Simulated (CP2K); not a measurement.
**B2Si2H8 (SMILES B[SiH](B)[SiH3]): AM1**

Aim: the vertical singlet–triplet gap of B2Si2H8 at AM1, from 2 runs. 

Program for the calculation: CP2K 2026.2.

4 further runs of the same task are left out: 1 that didn't finish, 3 set aside as unsound or not needed.

## (1) Starting point

B2Si2H8: 12 atoms, total charge 0, spin state singlet. As SMILES, `B[SiH](B)[SiH3]`. The coordinates come from a GFN2-xTB relaxation.

Bond lengths: B1–Si2 1.943 Å, Si2–B3 1.944 Å, Si2–Si4 2.361 Å, B1–H5 1.172 Å, B1–H6 1.172 Å, Si2–H7 1.489 Å, B3–H8 1.173 Å, B3–H9 1.171 Å, Si4–H10 1.465 Å, Si4–H11 1.464 Å, Si4–H12 1.465 Å. Some angles: B1–Si2–B3 116.9°, B1–Si2–Si4 104.9°, B3–Si2–Si4 105.1°, B1–Si2–H7 112.6°, B3–Si2–H7 112.6°, Si4–Si2–H7 103.1°, Si2–B1–H5 120.2°, Si2–B1–H6 123.1°, Si2–B3–H8 120.1°, Si2–B3–H9 123.1°.

## (2) Energy and forces at AM1

Contents of mol.inp:

```
&force_eval
 method QUICKSTEP
 &dft
  charge 0
  multiplicity 1
  &qs
   method AM1
   eps_default 1.0E-10
   &se
    &coulomb
     cutoff [angstrom] 50
     rc_range [angstrom] 0
    &end coulomb
    &exchange
     cutoff [angstrom] 50
     rc_range [angstrom] 0
    &end exchange
   &end se
  &end qs
  &poisson
   periodic NONE
   poisson_solver ANALYTIC
  &end poisson
  &scf
   scf_guess ATOMIC
   eps_scf 1.0E-06
   max_scf 40
   &ot ON
    minimizer DIIS
    preconditioner FULL_SINGLE_INVERSE
   &end ot
   &outer_scf
    eps_scf 1.0E-06
    max_scf 5
   &end outer_scf
  &end scf
  &print
   &moments
    periodic F
    reference COM
    max_moment 1
   &end moments
   &mo_cubes
    nlumo 5
    nhomo -1
    write_cube F
   &end mo_cubes
   &hirshfeld OFF
   &end hirshfeld
  &end print
 &end dft
 &subsys
  &cell
   abc [angstrom] 12.1 12.6 13.3
   periodic NONE
  &end cell
  &coord
   B      5.015190     7.445110     6.261055
   Si     6.372590     6.241430     6.957605
   B      5.798910     4.944820     8.287115
   Si     7.053160     4.954320     5.098795
   H      3.989940     7.021190     5.883455
   H      5.168270     8.603960     6.180455
   H      7.621130     6.951580     7.351725
   H      4.848240     4.285860     8.093455
   H      6.363360     4.773770     9.298955
   H      7.569340     5.775070     4.001045
   H      5.950050     4.170050     4.539925
   H      8.110060     3.996040     5.430405
  &end coord
 &end subsys
 &print
  &forces ON
  &end forces
 &end print
&end force_eval
&global
 project_name mol
 run_type ENERGY_FORCE
 print_level MEDIUM
&end global
```

Run with:

```
$ OMP_NUM_THREADS=1 cp2k.psmp mol.inp > mol.out
```

The log of the run:

```text
CP2K| version string:                                       CP2K version 2026.2
[...]
 GLOBAL| Method name                                                        CP2K
[...]
 GLOBAL| Run type                                                   ENERGY_FORCE
[...]
                             - Atoms:                                         12
[...]
                             - Spherical basis functions:                     24
[...]
 Number of electrons:                                                         22
[...]
     1 OT DIIS     0.80E-01    0.0     0.23463471       -11.2549135379 -1.13E+01
[...]
    17 OT DIIS     0.80E-01    0.0     0.00000041       -15.1846009754 -1.44E-10
  *** SCF run converged in    17 steps ***
  Core-core repulsion energy [eV]:                           1031.16742890954333
  Core Hamiltonian energy [eV]:                              -561.43488516735590
  Two-electron integral energy [eV]:                        -1765.85309918523444
  Electronic energy [eV]:                                   -1444.36143475997324
  Total energy [eV]:                                         -413.19400585042979
  Atomic reference energy [eV]:                               415.85376777091284
  Heat of formation [kcal/mol]:                                61.33557184836891
[...]
 SE_DIPOLE| Moment [Debye]         -0.02777910       0.18887492       0.23442951
 SE_DIPOLE| Derivative [a.u.]       0.00000000       0.00000000       0.00000000
 *** WARNING in qs_scf_post_se.F:140 :: Printing of MO cube files not ***
 *** implemented for Semi-Empirical method.                           ***
 ENERGY| Total FORCE_EVAL ( QS ) energy [hartree]            -15.184600975415872
 FORCES| Atomic forces [hartree/bohr]
 FORCES|   Atom     x               y               z               |f|
 FORCES|      1  2.18323411E-02 -2.11399378E-02  1.45079931E-02   3.36753612E-02
 FORCES|      2 -1.57566632E-02  5.83978101E-03  1.34799971E-02   2.15426507E-02
 FORCES|      3  6.67972438E-03  2.42712665E-02 -2.24867633E-02   3.37545200E-02
 FORCES|      4  3.82378599E-03 -1.00468003E-02 -1.39257905E-02   1.75922477E-02
 FORCES|      5 -1.12946409E-02 -6.94578653E-03 -4.03440332E-03   1.38596275E-02
 FORCES|      6  5.11559314E-03  1.22839440E-02 -9.10739477E-05   1.33068730E-02
 FORCES|      7 -6.77061225E-03 -1.72637837E-03  4.68851569E-04   7.00295611E-03
 FORCES|      8 -1.06292865E-02 -6.67642115E-03 -4.11426023E-03   1.32092191E-02
 FORCES|      9  9.10510878E-03 -1.15110143E-04  1.01239742E-02   1.36165748E-02
 FORCES|     10 -2.02634434E-04  3.09810798E-03  1.36974565E-03   3.39345501E-03
 FORCES|     11 -2.40267024E-03  4.12935793E-04  1.42586149E-03   2.82425587E-03
 FORCES|     12  4.99954184E-04  7.44399029E-04  3.27586821E-03   3.39637993E-03
 FORCES| Sum    -2.91433544E-16 -3.67761377E-16  4.85722573E-17
[...]
```

It took 0.56 s on 1 thread of Arm Neoverse V2, shared host.

## (3) The triplet, same level

Contents of qs.inp:

```
&force_eval
   method Quickstep
   &dft
      charge 0
      multiplicity 3
      uks T
      &qs
         method AM1
         eps_default 1.0E-10
         &se
            &coulomb
               cutoff [angstrom] 50
               rc_range [angstrom] 0
            &end coulomb
            &exchange
               cutoff [angstrom] 50
               rc_range [angstrom] 0
            &end exchange
         &end se
      &end qs
      &poisson
         periodic NONE
         poisson_solver ANALYTIC
      &end poisson
      &scf
         scf_guess ATOMIC
         eps_scf 1.0E-06
         max_scf 40
         &ot ON
            minimizer DIIS
            preconditioner FULL_SINGLE_INVERSE
         &end ot
         &outer_scf
            eps_scf 1.0E-06
            max_scf 8
         &end outer_scf
      &end scf
      &print
         &moments
            periodic F
            reference COM
            max_moment 1
         &end moments
         &mo_cubes
            nlumo 5
            nhomo -1
            write_cube F
         &end mo_cubes
         &hirshfeld OFF
         &end hirshfeld
      &end print
   &end dft
   &subsys
      &cell
         abc [angstrom] 12.1 12.6 13.3
         periodic NONE
      &end cell
      &coord
         B      5.015190     7.445110     6.261055
         Si     6.372590     6.241430     6.957605
         B      5.798910     4.944820     8.287115
         Si     7.053160     4.954320     5.098795
         H      3.989940     7.021190     5.883455
         H      5.168270     8.603960     6.180455
         H      7.621130     6.951580     7.351725
         H      4.848240     4.285860     8.093455
         H      6.363360     4.773770     9.298955
         H      7.569340     5.775070     4.001045
         H      5.950050     4.170050     4.539925
         H      8.110060     3.996040     5.430405
      &end coord
   &end subsys
   &print
      &forces ON
      &end forces
   &end print
&end force_eval
&global
   project qs
   run_type ENERGY_FORCE
   print_level MEDIUM
&end global
```

Run with:

```
$ OMP_NUM_THREADS=1 cp2k.psmp -i qs.inp > qs.out 2>&1
```

The log of the run:

```text
CP2K| version string:                                       CP2K version 2026.2
[...]
 GLOBAL| Method name                                                        CP2K
[...]
 GLOBAL| Run type                                                   ENERGY_FORCE
[...]
                             - Atoms:                                         12
[...]
                             - Spherical basis functions:                     24
[...]
 Number of electrons:                                                         12
[...]
     1 OT DIIS     0.80E-01    0.0     0.11295441       -11.3343383777 -1.13E+01
[...]
    19 OT DIIS     0.80E-01    0.0     0.00000091       -15.1024078855 -8.44E-10
  *** SCF run converged in    19 steps ***
  Core-core repulsion energy [eV]:                           1031.16742890954333
  Core Hamiltonian energy [eV]:                              -558.29098187253101
  Two-electron integral energy [eV]:                        -1767.66773033475147
  Electronic energy [eV]:                                   -1442.12484703990663
  Total energy [eV]:                                         -410.95741813036335
  Atomic reference energy [eV]:                               415.85376777091284
  Heat of formation [kcal/mol]:                               112.91251403363029
[...]
 SE_DIPOLE| Moment [Debye]          0.24738372      -0.31496746      -0.49764287
 SE_DIPOLE| Derivative [a.u.]       0.00000000       0.00000000       0.00000000
 *** WARNING in qs_scf_post_se.F:140 :: Printing of MO cube files not ***
 *** implemented for Semi-Empirical method.                           ***
 ENERGY| Total FORCE_EVAL ( QS ) energy [hartree]            -15.102407885603583
 FORCES| Atomic forces [hartree/bohr]
 FORCES|   Atom     x               y               z               |f|
 FORCES|      1  2.44675766E-02 -2.56151920E-02  9.34851810E-03   3.66359817E-02
 FORCES|      2 -3.45145228E-02  3.76073234E-02  6.02138945E-02   7.89384326E-02
 FORCES|      3  8.94075943E-03  2.11393570E-02 -2.87569458E-02   3.67936343E-02
 FORCES|      4  2.03847346E-02 -3.62165067E-02 -5.27652274E-02   6.71665243E-02
 FORCES|      5 -1.16299218E-02 -6.00120471E-03 -4.39116301E-03   1.38040520E-02
 FORCES|      6  4.14806781E-03  1.29375922E-02  2.06214973E-03   1.37419147E-02
 FORCES|      7 -4.27207338E-03 -7.17290428E-03 -7.22895442E-03   1.10435026E-02
 FORCES|      8 -1.04774518E-02 -7.27620110E-03 -3.22983151E-03   1.31587199E-02
 FORCES|      9  7.84099321E-03  1.45094667E-03  1.15372394E-02   1.40247750E-02
 FORCES|     10 -9.96999699E-04  4.47907480E-03  3.42197304E-03   5.72416098E-03
 FORCES|     11 -3.58855052E-03  2.51250869E-03  4.48574146E-03   6.26994986E-03
 FORCES|     12 -3.02611603E-04  2.15520601E-03  5.30260590E-03   5.73185101E-03
 FORCES| Sum     2.77555756E-16 -1.73472348E-16 -3.46944695E-16
[...]
```

It took 1.7 s on 1 thread of Arm Neoverse V2, shared host.

## (4) Summary of results

Level: AM1.

| quantity | value |
| --- | --- |
| singlet: total energy | -15.18460 Eh |
| singlet: dipole moment | 0.30 D |
| singlet: heat of formation at this unrelaxed shape | 61.3 kcal/mol |
| singlet: largest force on an atom | 1.736 eV/Å |
| triplet: total energy | -15.10241 Eh |
| triplet: dipole moment | 0.64 D |
| triplet: heat of formation at this unrelaxed shape | 112.9 kcal/mol |
| triplet: largest force on an atom | 4.059 eV/Å |
| vertical energy of the triplet above the singlet | 2.237 eV |

**Reading.** At this shape the triplet lies 2.24 eV (216 kJ/mol) above the singlet. The largest force (singlet) is 1.74 eV/Å: the shape isn't a stationary point for this species at this level.
